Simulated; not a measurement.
# Tl2In: which structure is lowest, part 2 of 3

2 trial structures of Tl2In are relaxed, then compared.

DFT PBE, scalar-relativistic, plane waves, PAW. Earlier steps stand in the parts before.

**4. Relaxing cell and atoms (candidate A)**

input.yaml

```yaml
crystal:
  lattice:
    - [-2.016105172, 2.016105172, 5.6023805868]
    - [2.016105172, -2.016105172, 5.6023805868]
    - [2.016105172, 2.016105172, -5.6023805868]
  atoms:
    - { symbol: Tl, position: [0.6640858922, 0.6640858922, 0.0] }
    - { symbol: Tl, position: [0.3359141078, 0.3359141078, 0.0] }
    - { symbol: In, position: [0.0, 0.0, 0.0] }
basis:
  ecutwfc: 420
kpoints:
  mp_grid: { grid: [16, 16, 16] }
hamiltonian:
  xc: pbe
scf:
  occupations: { method: gaussian, width: 0.1 }
output:
  forces: true
  stress: true
  eigenvalues: true
relax:
  adjacent_minimum: "off"
  f_tol: 0.01
  max_steps: 80
  cell: { stress_tol: 0.05 }
```

On the command line:

```sh
$ dft run input.yaml --threads 1 --pin off --max-ram 2560MiB --backend cpu --events-out ev --progress --plain --runs-dir out
```

Log:

```text
Warning: RAYON_NUM_THREADS=1 ignored (pool sized by the plan → 1); use --threads N
basis.fft_grid_basis auto: the FFT boxes are laid along the combinations [[1, 0, 1], [0, 1, 1], [0, 0, 1]] of the cell's own vectors, 4.032, 4.032 and 6.286 Å long. The dense box has 27×27×45 points. Along the cell's own vectors, as sized, it would have 45×45×45, 2.78 times as many. Of the 16 symmetry operations that the crystal satisfies within crystal.symmetry.tolerance (time reversal apart; of a slab, those that keep its plane) the dense box along the cell's own vectors carries 16, and the one as laid loses 12 of those. basis.fft_grid_basis: typed keeps the cell's own vectors: state it where this run's energies or levels are differenced outside the engine with another run's, or held beside a run that keeps those vectors.
Engine: dft, aarch64-unknown-linux-gnu
Pseudopotentials: kind: paw
Pseudopotential: Tl, paw, valence charge 13, recommended cutoff 420 eV (normal), Tl.paw
Pseudopotential: In, paw, valence charge 13, recommended cutoff 420 eV (normal), In.paw
Functional definition: PBE
  parameter kappa = 0.804
  parameter beta = 0.06672455060314922
  exchange = pbe_x(kappa = kappa, mu = beta*pi^2/3)
  correlation = pbe_c(beta = beta)
Crystal: 3 atoms, lattice volume = 91.088 Å³
Basis set: ecut = 420 eV, 1807 PW (Γ), FFT grids on a1+a3, a2+a3, a3, exchange–correlation on 54×54×90 points (8 copies of the dense FFT grid, shifted against one another)
Bands: 24, of which v1, the nominal top of the filled ones, is band 20 counted from 1 (19 counted from 0)
Symmetry: 16 space group operations
Space group: I4/mmm (ITA 139), of the structure as read, at distance tolerance 4.5e-5 Å
k-points: 349 of 4096
Non-local potential: Tl, projectors of the file, l = 0: 2, l = 1: 2, l = 2: 2, l = 3: 1
Non-local potential: In, projectors of the file, l = 0: 2, l = 1: 2, l = 2: 2, l = 3: 2
PAW form: soft (Blöchl's): semilocal exchange-correlation on the pseudo side does not see the compensation charge
PAW one-centre angular grid: Tl, 590 points (default); XC on 64 Gauss nodes
PAW one-centre angular grid: In, 590 points (default); XC on 64 Gauss nodes
Initial density: superposition of atomic densities (neutral atoms: chi_scale 0, normalization atom), corrected by the library's trained network
Initial wavefunctions: pseudopotential atomic-orbital guess
Functional: x = pbe(κ = 0.804, μ = 0.2195149727645171), c = pbe(β = 0.06672455060314922)
SCF iter   1: F=—  HF=-28486.100791 eV  |F-HF|=—  |Δ(HF+E_count)|=         —  Δρ=6.71e-4  dr2=4.20e-4  ethr=1.77e-3  ⟨swp⟩=6.2  Hψ=37810  notcnv=0
preconditioner: auto → Kerker (q_TF=auto, 2.369 Å⁻¹)  [metal: Δε(μ)=0.003 eV  Ē_g=13.272 eV  σ=0.100 eV  W_gap=0.02  n_scr=24 (ndim 8)  ℏωp=24.3 eV  f_vac=0.000  D(μ)=1.50/eV (n_scr^D=10)]
SCF iter   2: F=—  HF=-28486.097746 eV  |F-HF|=—  |Δ(HF+E_count)|=   3.05e-3  Δρ=5.04e-4  dr2=2.01e-4  ethr=1.08e-6  ⟨swp⟩=2.1  Hψ=17840  notcnv=0
SCF iter   3: F=—  HF=-28486.097758 eV  |F-HF|=—  |Δ(HF+E_count)|=   1.25e-5  Δρ=2.26e-4  dr2=5.27e-5  ethr=5.15e-7  ⟨swp⟩=2.0  Hψ=13970  notcnv=0
SCF iter   4: F=—  HF=-28486.097775 eV  |F-HF|=—  |Δ(HF+E_count)|=   1.66e-5  Δρ=6.59e-5  dr2=7.03e-6  ethr=1.35e-7  ⟨swp⟩=2.9  Hψ=14731  notcnv=0
SCF iter   5: F=—  HF=-28486.097774 eV  |F-HF|=—  |Δ(HF+E_count)|=   6.24e-7  Δρ=2.47e-5  dr2=7.56e-7  ethr=1.80e-8  ⟨swp⟩=2.0  Hψ=9502  notcnv=0
SCF iter   6: F=-28486.097774 eV  HF=-28486.097774 eV  |F-HF|=1.87e-8  |Δ(HF+E_count)|=   1.88e-7  Δρ=4.82e-6  dr2=3.20e-8  ethr=2.56e-10  ⟨swp⟩=4.4  Hψ=37121  notcnv=0
SCF 1 converged in 6 iterations: F = -28486.097774 eV  dr2 = 3.20e-8
relax step   1: F+E_penalty+E_count = -28486.09777397 eV  Δ(F+E_penalty+E_count) = +0.000e0 eV  max|allowed force component| = 3.208e-2 eV/Å  Δτ_max = 0.0000 Å  P = -0.136 GPa  Ω = 91.088 Å³  (6 SCF iters, dr2 threshold 1.00e-7 eV, accepted)
Crystal: 3 atoms, lattice volume = 90.763 Å³
Basis set: ecut = 420 eV, 1791 PW (Γ), FFT grids on a1+a3, a2+a3, a3, exchange–correlation on 54×54×90 points (8 copies of the dense FFT grid, shifted against one another)
Initial density: handed on by an earlier stage of this run
Initial wavefunctions: those handed on with the density
iter 1 solved again at ethr=7.04e-8 eV; its pass at ethr=3.10e-3 eV (dr2=2.75e-5 eV) is discarded
SCF iter   1: F=—  HF=-28486.099662 eV  |F-HF|=—  |Δ(HF+E_count)|=         —  Δρ=1.65e-4  dr2=1.98e-5  ethr=7.04e-8  ⟨swp⟩=3.0  Hψ=51309  notcnv=0
preconditioner: auto → Kerker (q_TF=auto, 2.370 Å⁻¹)  [metal: Δε(μ)=0.008 eV  Ē_g=13.290 eV  σ=0.100 eV  W_gap=0.04  n_scr=24 (ndim 8)  ℏωp=24.3 eV  f_vac=0.000  D(μ)=1.52/eV (n_scr^D=10)]
SCF iter   2: F=—  HF=-28486.099667 eV  |F-HF|=—  |Δ(HF+E_count)|=   4.48e-6  Δρ=9.78e-5  dr2=8.90e-6  ethr=5.08e-8  ⟨swp⟩=1.0  Hψ=8376  notcnv=0
SCF iter   3: F=—  HF=-28486.099667 eV  |F-HF|=—  |Δ(HF+E_count)|=   4.28e-8  Δρ=1.98e-5  dr2=8.45e-7  ethr=2.28e-8  ⟨swp⟩=2.4  Hψ=13101  notcnv=0
SCF iter   4: F=-28486.099667 eV  HF=-28486.099667 eV  |F-HF|=4.76e-8  |Δ(HF+E_count)|=   3.17e-8  Δρ=5.66e-6  dr2=7.81e-8  ethr=6.03e-10  ⟨swp⟩=5.3  Hψ=33027  notcnv=0
SCF 2 converged in 4 iterations: F = -28486.099667 eV  dr2 = 7.81e-8
relax step   2: F+E_penalty+E_count = -28486.09966675 eV  Δ(F+E_penalty+E_count) = -1.893e-3 eV  max|allowed force component| = 1.150e-2 eV/Å  Δτ_max = 0.0070 Å  P = -0.032 GPa  Ω = 90.763 Å³  energy of the carried Pulay correction = +8.420e-5 eV  (4 SCF iters, dr2 threshold 2.35e-7 eV, accepted)
Crystal: 3 atoms, lattice volume = 90.345 Å³
iter 1 solved again at ethr=5.04e-7 eV; its pass at ethr=3.10e-3 eV (dr2=1.96e-4 eV) is discarded
SCF iter   1: F=—  HF=-28486.105192 eV  |F-HF|=—  |Δ(HF+E_count)|=         —  Δρ=4.92e-4  dr2=1.68e-4  ethr=5.04e-7  ⟨swp⟩=3.0  Hψ=55276  notcnv=0
preconditioner: auto → Kerker (q_TF=auto, 2.372 Å⁻¹)  [metal: Δε(μ)=0.013 eV  Ē_g=13.318 eV  σ=0.100 eV  W_gap=0.07  n_scr=24 (ndim 8)  ℏωp=24.4 eV  f_vac=0.000  D(μ)=1.44/eV (n_scr^D=10)]
SCF iter   2: F=—  HF=-28486.105227 eV  |F-HF|=—  |Δ(HF+E_count)|=   3.40e-5  Δρ=3.16e-4  dr2=8.42e-5  ethr=4.30e-7  ⟨swp⟩=1.0  Hψ=8376  notcnv=0
SCF iter   3: F=—  HF=-28486.105255 eV  |F-HF|=—  |Δ(HF+E_count)|=   2.84e-5  Δρ=5.32e-5  dr2=4.14e-6  ethr=2.16e-7  ⟨swp⟩=2.0  Hψ=9259  notcnv=0
SCF iter   4: F=—  HF=-28486.105255 eV  |F-HF|=—  |Δ(HF+E_count)|=   3.86e-8  Δρ=2.00e-5  dr2=6.49e-7  ethr=1.06e-8  ⟨swp⟩=2.0  Hψ=14676  notcnv=0
SCF iter   5: F=-28486.105255 eV  HF=-28486.105255 eV  |F-HF|=8.62e-10  |Δ(HF+E_count)|=   1.23e-7  Δρ=3.97e-6  dr2=1.68e-8  ethr=4.90e-10  ⟨swp⟩=5.7  Hψ=35701  notcnv=0
SCF 3 converged in 5 iterations: F = -28486.105255 eV  dr2 = 1.68e-8
relax step   3: F+E_penalty+E_count = -28486.10525470 eV  Δ(F+E_penalty+E_count) = -5.588e-3 eV  max|allowed force component| = 2.296e-2 eV/Å  Δτ_max = 0.0129 Å  P = +0.133 GPa  Ω = 90.345 Å³  energy of the carried Pulay correction = +1.933e-4 eV  (5 SCF iters, dr2 threshold 1.91e-7 eV, accepted)
Crystal: 3 atoms, lattice volume = 89.892 Å³
Basis set: ecut = 420 eV, 1761 PW (Γ), FFT grids on a1+a3, a2+a3, a3, exchange–correlation on 54×54×90 points (8 copies of the dense FFT grid, shifted against one another)
iter 1 solved again at ethr=1.35e-6 eV; its pass at ethr=3.10e-3 eV (dr2=5.25e-4 eV) is discarded
SCF iter   1: F=—  HF=-28486.107923 eV  |F-HF|=—  |Δ(HF+E_count)|=         —  Δρ=7.46e-4  dr2=4.78e-4  ethr=1.35e-6  ⟨swp⟩=2.7  Hψ=58758  notcnv=0
preconditioner: auto → Kerker (q_TF=auto, 2.374 Å⁻¹)  [metal: Δε(μ)=0.006 eV  Ē_g=13.360 eV  σ=0.100 eV  W_gap=0.03  n_scr=24 (ndim 8)  ℏωp=24.5 eV  f_vac=0.000  D(μ)=1.48/eV (n_scr^D=10)]
SCF iter   2: F=—  HF=-28486.107984 eV  |F-HF|=—  |Δ(HF+E_count)|=   6.06e-5  Δρ=4.83e-4  dr2=2.14e-4  ethr=1.23e-6  ⟨swp⟩=1.0  Hψ=8376  notcnv=0
SCF iter   3: F=—  HF=-28486.108065 eV  |F-HF|=—  |Δ(HF+E_count)|=   8.14e-5  Δρ=8.40e-5  dr2=8.22e-6  ethr=5.49e-7  ⟨swp⟩=2.1  Hψ=10018  notcnv=0
SCF iter   4: F=—  HF=-28486.108067 eV  |F-HF|=—  |Δ(HF+E_count)|=   2.07e-6  Δρ=2.63e-5  dr2=8.08e-7  ethr=2.11e-8  ⟨swp⟩=2.9  Hψ=14975  notcnv=0
SCF iter   5: F=-28486.108067 eV  HF=-28486.108067 eV  |F-HF|=2.20e-8  |Δ(HF+E_count)|=   2.70e-8  Δρ=8.92e-6  dr2=9.89e-8  ethr=7.69e-10  ⟨swp⟩=5.8  Hψ=37113  notcnv=0
SCF 4 converged in 5 iterations: F = -28486.108067 eV  dr2 = 9.89e-8
relax step   4: F+E_penalty+E_count = -28486.10806701 eV  Δ(F+E_penalty+E_count) = -2.812e-3 eV  max|allowed force component| = 2.241e-2 eV/Å  Δτ_max = 0.0074 Å  P = +0.260 GPa  Ω = 89.892 Å³  energy of the carried Pulay correction = +3.126e-4 eV  (5 SCF iters, dr2 threshold 3.00e-7 eV, accepted)
Crystal: 3 atoms, lattice volume = 91.438 Å³
Basis set: ecut = 420 eV, 1793 PW (Γ), FFT grids on a1+a3, a2+a3, a3, exchange–correlation on 54×54×90 points (8 copies of the dense FFT grid, shifted against one another)
iter 1 solved again at ethr=2.66e-6 eV; its pass at ethr=3.10e-3 eV (dr2=1.04e-3 eV) is discarded
SCF iter   1: F=—  HF=-28486.107142 eV  |F-HF|=—  |Δ(HF+E_count)|=         —  Δρ=8.11e-4  dr2=1.02e-3  ethr=2.66e-6  ⟨swp⟩=2.0  Hψ=52601  notcnv=0
preconditioner: auto → Kerker (q_TF=auto, 2.367 Å⁻¹)  [metal: Δε(μ)=0.014 eV  Ē_g=13.329 eV  σ=0.100 eV  W_gap=0.08  n_scr=24 (ndim 8)  ℏωp=24.3 eV  f_vac=0.000  D(μ)=1.37/eV (n_scr^D=2)]
SCF iter   2: F=—  HF=-28486.107046 eV  |F-HF|=—  |Δ(HF+E_count)|=   9.59e-5  Δρ=4.86e-4  dr2=5.09e-4  ethr=2.62e-6  ⟨swp⟩=1.0  Hψ=8376  notcnv=0
SCF iter   3: F=—  HF=-28486.106967 eV  |F-HF|=—  |Δ(HF+E_count)|=   7.94e-5  Δρ=9.63e-5  dr2=4.26e-5  ethr=1.31e-6  ⟨swp⟩=1.9  Hψ=9107  notcnv=0
SCF iter   4: F=—  HF=-28486.106962 eV  |F-HF|=—  |Δ(HF+E_count)|=   5.21e-6  Δρ=3.42e-5  dr2=2.23e-6  ethr=1.09e-7  ⟨swp⟩=1.9  Hψ=9308  notcnv=0
SCF iter   5: F=-28486.106961 eV  HF=-28486.106961 eV  |F-HF|=1.62e-8  |Δ(HF+E_count)|=   9.77e-8  Δρ=9.91e-6  dr2=1.03e-7  ethr=5.17e-10  ⟨swp⟩=3.9  Hψ=40736  notcnv=0
SCF 5 converged in 5 iterations: F = -28486.106961 eV  dr2 = 1.03e-7
relax step   5: F+E_penalty+E_count = -28486.10696144 eV  Δ(F+E_penalty+E_count) = +1.106e-3 eV  max|allowed force component| = 4.430e-2 eV/Å  Δτ_max = 0.0290 Å  P = -0.215 GPa  Ω = 91.438 Å³  energy of the carried Pulay correction = -9.044e-5 eV  (5 SCF iters, dr2 threshold 2.02e-7 eV, rejected (line search))
Crystal: 3 atoms, lattice volume = 90.759 Å³
iter 1 solved again at ethr=1.21e-6 eV; its pass at ethr=3.10e-3 eV (dr2=4.71e-4 eV) is discarded
SCF iter   1: F=—  HF=-28486.108799 eV  |F-HF|=—  |Δ(HF+E_count)|=         —  Δρ=5.87e-4  dr2=4.65e-4  ethr=1.21e-6  ⟨swp⟩=1.7  Hψ=52286  notcnv=0
preconditioner: auto → Kerker (q_TF=auto, 2.370 Å⁻¹)  [metal: Δε(μ)=0.003 eV  Ē_g=13.332 eV  σ=0.100 eV  W_gap=0.02  n_scr=24 (ndim 8)  ℏωp=24.3 eV  f_vac=0.000  D(μ)=1.47/eV (n_scr^D=10)]
SCF iter   2: F=—  HF=-28486.108767 eV  |F-HF|=—  |Δ(HF+E_count)|=   3.15e-5  Δρ=3.56e-4  dr2=2.41e-4  ethr=1.19e-6  ⟨swp⟩=1.0  Hψ=8376  notcnv=0
SCF iter   3: F=—  HF=-28486.108736 eV  |F-HF|=—  |Δ(HF+E_count)|=   3.11e-5  Δρ=6.66e-5  dr2=1.64e-5  ethr=6.17e-7  ⟨swp⟩=1.9  Hψ=9182  notcnv=0
SCF iter   4: F=—  HF=-28486.108736 eV  |F-HF|=—  |Δ(HF+E_count)|=   7.92e-8  Δρ=2.26e-5  dr2=9.86e-7  ethr=4.21e-8  ⟨swp⟩=1.9  Hψ=9329  notcnv=0
SCF iter   5: F=—  HF=-28486.108736 eV  |F-HF|=—  |Δ(HF+E_count)|=   7.46e-7  Δρ=9.41e-6  dr2=7.35e-8  ethr=2.53e-9  ⟨swp⟩=2.0  Hψ=15041  notcnv=0
SCF iter   6: F=—  HF=-28486.108735 eV  |F-HF|=—  |Δ(HF+E_count)|=   1.12e-8  Δρ=2.75e-6  dr2=8.92e-9  ethr=1.89e-10  ⟨swp⟩=2.0  Hψ=15014  notcnv=0
SCF iter   7: F=—  HF=-28486.108735 eV  |F-HF|=—  |Δ(HF+E_count)|=   1.45e-9  Δρ=6.72e-7  dr2=7.11e-10  ethr=2.29e-11  ⟨swp⟩=2.0  Hψ=9938  notcnv=0
SCF iter   8: F=—  HF=-28486.108735 eV  |F-HF|=—  |Δ(HF+E_count)|=  3.64e-11  Δρ=2.98e-7  dr2=9.91e-11  ethr=1.82e-12  ⟨swp⟩=2.5  Hψ=14897  notcnv=0
SCF iter   9: F=-28486.108735 eV  HF=-28486.108735 eV  |F-HF|=1.09e-11  |Δ(HF+E_count)|=  1.09e-11  Δρ=6.88e-8  dr2=4.64e-12  ethr=1.00e-12  ⟨swp⟩=6.0  Hψ=37710  notcnv=0
SCF 6 converged in 9 iterations: F = -28486.108735 eV  dr2 = 4.64e-12
relax step   6: F+E_penalty+E_count = -28486.10873550 eV  Δ(F+E_penalty+E_count) = -6.685e-4 eV  max|allowed force component| = 3.631e-3 eV/Å  Δτ_max = 0.0073 Å  P = -0.018 GPa  Ω = 90.759 Å³  energy of the carried Pulay correction = +8.524e-5 eV  (9 SCF iters, accepted)
Crystal: 3 atoms, lattice volume = 90.698 Å³
Basis set: ecut = 420 eV, 1777 PW (Γ), FFT grids on a1+a3, a2+a3, a3, exchange–correlation on 54×54×90 points (8 copies of the dense FFT grid, shifted against one another)
iter 1 solved again at ethr=2.25e-8 eV; its pass at ethr=3.10e-3 eV (dr2=8.78e-6 eV) is discarded
SCF iter   1: F=—  HF=-28486.108815 eV  |F-HF|=—  |Δ(HF+E_count)|=         —  Δρ=9.42e-5  dr2=6.39e-6  ethr=2.25e-8  ⟨swp⟩=3.3  Hψ=52160  notcnv=0
preconditioner: auto → Kerker (q_TF=auto, 2.370 Å⁻¹)  [metal: Δε(μ)=0.004 eV  Ē_g=13.339 eV  σ=0.100 eV  W_gap=0.02  n_scr=24 (ndim 8)  ℏωp=24.3 eV  f_vac=0.000  D(μ)=1.42/eV (n_scr^D=2)]
SCF iter   2: F=—  HF=-28486.108821 eV  |F-HF|=—  |Δ(HF+E_count)|=   5.52e-6  Δρ=6.09e-5  dr2=3.15e-6  ethr=1.64e-8  ⟨swp⟩=1.0  Hψ=8376  notcnv=0
SCF iter   3: F=—  HF=-28486.108821 eV  |F-HF|=—  |Δ(HF+E_count)|=   1.65e-7  Δρ=9.52e-6  dr2=1.79e-7  ethr=8.09e-9  ⟨swp⟩=1.9  Hψ=8978  notcnv=0
SCF iter   4: F=—  HF=-28486.108821 eV  |F-HF|=—  |Δ(HF+E_count)|=   1.11e-8  Δρ=3.51e-6  dr2=3.21e-8  ethr=4.59e-10  ⟨swp⟩=2.3  Hψ=11772  notcnv=0
SCF iter   5: F=—  HF=-28486.108821 eV  |F-HF|=—  |Δ(HF+E_count)|=   5.09e-9  Δρ=8.01e-7  dr2=1.15e-9  ethr=8.23e-11  ⟨swp⟩=1.9  Hψ=9420  notcnv=0
SCF iter   6: F=—  HF=-28486.108821 eV  |F-HF|=—  |Δ(HF+E_count)|=  7.28e-11  Δρ=2.90e-7  dr2=8.72e-11  ethr=2.95e-12  ⟨swp⟩=2.9  Hψ=15231  notcnv=0
SCF iter   7: F=-28486.108821 eV  HF=-28486.108821 eV  |F-HF|=7.28e-12  |Δ(HF+E_count)|=  3.64e-12  Δρ=7.09e-8  dr2=9.40e-12  ethr=1.00e-12  ⟨swp⟩=5.7  Hψ=37590  notcnv=0
SCF 7 converged in 7 iterations: F = -28486.108821 eV  dr2 = 9.40e-12
relax step   7: F+E_penalty+E_count = -28486.10882056 eV  Δ(F+E_penalty+E_count) = -8.506e-5 eV  max|allowed force component| = 6.308e-4 eV/Å  Δτ_max = 0.0020 Å  P = -0.006 GPa  Ω = 90.698 Å³  energy of the carried Pulay correction = +1.011e-4 eV  (7 SCF iters, accepted)
Initial wavefunctions: pseudopotential atomic-orbital guess (no wavefunctions were taken with the density)
iter 1 solved again at ethr=1.57e-7 eV; its pass at ethr=3.10e-3 eV (dr2=6.12e-5 eV) is discarded
SCF iter   1: F=—  HF=-28486.108576 eV  |F-HF|=—  |Δ(HF+E_count)|=         —  Δρ=1.14e-4  dr2=1.48e-6  ethr=1.57e-7  ⟨swp⟩=3.0  Hψ=62392  notcnv=0
preconditioner: auto → Kerker (q_TF=auto, 2.370 Å⁻¹)  [metal: Δε(μ)=0.004 eV  Ē_g=13.340 eV  σ=0.100 eV  W_gap=0.02  n_scr=24 (ndim 8)  ℏωp=24.3 eV  f_vac=0.000  D(μ)=1.42/eV (n_scr^D=2)]
SCF iter   2: F=—  HF=-28486.108591 eV  |F-HF|=—  |Δ(HF+E_count)|=   1.51e-5  Δρ=6.07e-5  dr2=4.26e-7  ethr=3.80e-9  ⟨swp⟩=2.7  Hψ=14923  notcnv=0
SCF iter   3: F=—  HF=-28486.108595 eV  |F-HF|=—  |Δ(HF+E_count)|=   3.86e-6  Δρ=1.28e-6  dr2=5.77e-10  ethr=1.09e-9  ⟨swp⟩=2.0  Hψ=14551  notcnv=0
SCF iter   4: F=—  HF=-28486.108595 eV  |F-HF|=—  |Δ(HF+E_count)|=   2.79e-9  Δρ=3.37e-7  dr2=5.50e-11  ethr=1.00e-12  ⟨swp⟩=7.7  Hψ=48827  notcnv=0
SCF iter   5: F=-28486.108595 eV  HF=-28486.108595 eV  |F-HF|=1.09e-11  |Δ(HF+E_count)|=    0.00e0  Δρ=1.05e-7  dr2=7.40e-12  ethr=1.00e-12  ⟨swp⟩=5.0  Hψ=37015  notcnv=0
SCF 8 converged in 5 iterations: F = -28486.108595 eV  dr2 = 7.40e-12
relax step   8: F+E_penalty+E_count = -28486.10859465 eV  Δ(F+E_penalty+E_count) = +2.259e-4 eV  max|allowed force component| = 6.603e-4 eV/Å  Δτ_max = 0.0000 Å  P = -0.016 GPa  Ω = 90.698 Å³  stress off target by 1.82e-2 GPa  SCF on the basis re-selected at this cell (its energy is not comparable with the rows above)  (5 SCF iters)
basis re-selected at this cell: Δ(F+E_penalty+E_count) = +2.259e-4 eV, ΔP = -0.010 GPa vs the last step (what re-selecting the basis moved, of the pressure what is left beyond the Pulay correction that the steps carried, after the strain that the cell walked since its last selection, with what the two solves' SCF thresholds leave and, on support functions, any second-order correction that the steps lacked; it is no measure of the basis error at this ecutwfc). This SCF's stress stands 1.82e-2 GPa from its target on what of the cell is left free (relax.cell.stress_tol is 5.00e-2 GPa) and its largest allowed force component is 6.60e-4 eV/Å (relax.f_tol is 1.00e-2 eV/Å): within both
SCF converged after 5 iterations
Free energy (F): -28486.108595 eV
Harris-Foulkes:  -28486.108595 eV  (|F-HF|=1.09e-11)
Internal energy: -28486.101503 eV  (E = F + TS)
E sigma→0 (E₀):  -28486.105049 eV
Entropy (-TS):   -0.007092 eV (-2.364 meV/atom)
Fermi energy:    9.236584 eV
--- Per-component energies (eV) ---
  E_band       = -49.108792
  E_kinetic    = 906.657445
  E_local      = -2978.028427  (includes V_loc(G=0)·N_el)
  E_nonlocal   = 1000.112062
  E_hartree    = 1124.311053
  E_xc         = -676.829369
  E_vxc        = -383.305825  (∫ρ·V_xc dr)
  E_paw        = -24479.630763  (= ΣΔE_a)
  E_vpaw       = -843.166261  (= ΣTr[D̂ρ^β])
  E_aug_tail   = 0.000092  (compensation charges beyond the density's cutoff)
  E_ewald      = -3382.693594
  E_smearing   = -0.007092  (= −TS)
  E_closure    = 0.000000  (closes the sum)
  Σ components = -28486.108595   (vs F -28486.108595, Δ=0.00e0)
--- Forces (eV/Å), atoms counted from 1 ---
  atom   1  Tl    -0.00000000    -0.00000000    -0.00066025
  atom   2  Tl     0.00000000     0.00000000     0.00066025
  atom   3  In     0.00000000     0.00000000    -0.00000000
  max |Σ_I F_I| component: 2.60e-18 eV/Å
--- Stress (GPa, compression-positive) ---
       -0.018162       0.000000       0.000000
        0.000000      -0.018162       0.000000
        0.000000      -0.000000      -0.012003
  P = ⅓ Tr σ = -0.0161 GPa (-0.161 kbar)
--- Band table (eV; the first three rows and the last of 349) ---
  k-point 0: bands = ["-5.3407", "-5.3005", "-5.2753", "-5.2753", "-5.2553", "-2.3840", "-2.2920", "-2.2236", "-2.2236", "-2.1694", "-2.1631", "-2.1058", "-2.0081", "-2.0081", "-1.9710", "-0.1350", "3.8332", "4.7330", "11.7787", "12.0226", "12.0968", "12.0968", "12.4545", "12.4545"]
  k-point 1: bands = ["-5.3355", "-5.2980", "-5.2770", "-5.2768", "-5.2580", "-2.3728", "-2.2825", "-2.2249", "-2.2247", "-2.1804", "-2.1657", "-2.1061", "-2.0111", "-2.0060", "-1.9704", "-0.0499", "3.8990", "4.8193", "10.7984", "10.8239", "11.7257", "12.1132", "13.4737", "13.5835"]
  k-point 2: bands = ["-5.3204", "-5.2912", "-5.2819", "-5.2812", "-5.2661", "-2.3443", "-2.2554", "-2.2265", "-2.2262", "-2.2243", "-2.1549", "-2.1051", "-2.0251", "-2.0003", "-1.9709", "0.2075", "4.0841", "5.0641", "9.7344", "9.8156", "10.9607", "11.3685", "14.9568", "15.0852"]
  k-point 348: bands = ["-5.3412", "-5.3031", "-5.2760", "-5.2760", "-5.2550", "-2.3816", "-2.3458", "-2.2645", "-2.2645", "-2.1711", "-2.1694", "-2.0303", "-1.9651", "-1.9595", "-1.9595", "0.8413", "1.1212", "7.9776", "10.0345", "10.8960", "10.8960", "14.7840", "14.8388", "15.2650"]
--- Relaxed structure (7 steps of the walk, 6 accepted, 1 SCFs on fresh bases) ---
  F+E_penalty+E_count = -28486.10859465 eV   max|allowed force component| = 6.603e-4 eV/Å   (the final SCF, on the basis selected at the relaxed cell)
  cell:  # Å, volume = 90.6980 Å³
    - [-1.9302426247886673, 1.9302426247886673, 6.085749767776563]
    - [1.9302426247886673, -1.9302426247886673, 6.085749767776563]
    - [1.9302426247886673, 1.9302426247886673, -6.085749767776563]
  atoms:
    - { symbol: Tl, position: [0.6621481528090352, 0.6621481528090352, 2.450962298878808e-34] }
    - { symbol: Tl, position: [0.3378518471909648, 0.3378518471909648, 1.3565761672826322e-34] }
    - { symbol: In, position: [7.741010491433146e-20, 7.74101049143314e-20, -6.467991276559209e-36] }
```

Run time: 6.7 min. Hardware: 1 thread of Arm Neoverse V1, shared host; peak memory 0.8 GiB.

Step by step:

```
step  energy from step 1 (eV/cell)  largest force component (eV/Å)  pressure (GPa)  volume (Å³)
   1                        0.0000                          0.0321           -0.14        91.09
   2                       -0.0019                          0.0115           -0.03        90.76
   3                       -0.0075                          0.0230            0.13        90.35
   4                       -0.0103                          0.0224            0.26        89.89
   5                       -0.0092                          0.0443           -0.21        91.44
   6                       -0.0110                          0.0036           -0.02        90.76
   7                       -0.0110                          0.0006           -0.01        90.70
   8                       -0.0108                          0.0007           -0.02        90.70
```

Step 1 is the start. Step 8 repeats the geometry before it on a plane-wave basis chosen anew for that cell, so its energy need not be comparable with the rows above. Step 5 was tried and not accepted.

Lengths and angles in the start's conventional setting:

|  | before | after | change |
| --- | --- | --- | --- |
| a (Å) | 4.032 | 3.860 | -4.3 % |
| b (Å) | 4.032 | 3.860 | -4.3 % |
| c (Å) | 11.205 | 12.171 | +8.6 % |
| volume (Å³/atom) | 30.36 | 30.23 | -0.4 % |
| shortest distance (Å) | 3.393 | 3.368 | -0.7 % |
| space group (0.01 Å) | I4/mmm | I4/mmm | same |

The run keeps the 16 symmetry operations of the start, so it could not have lowered the symmetry.

(Continued in part 3 of 3.)
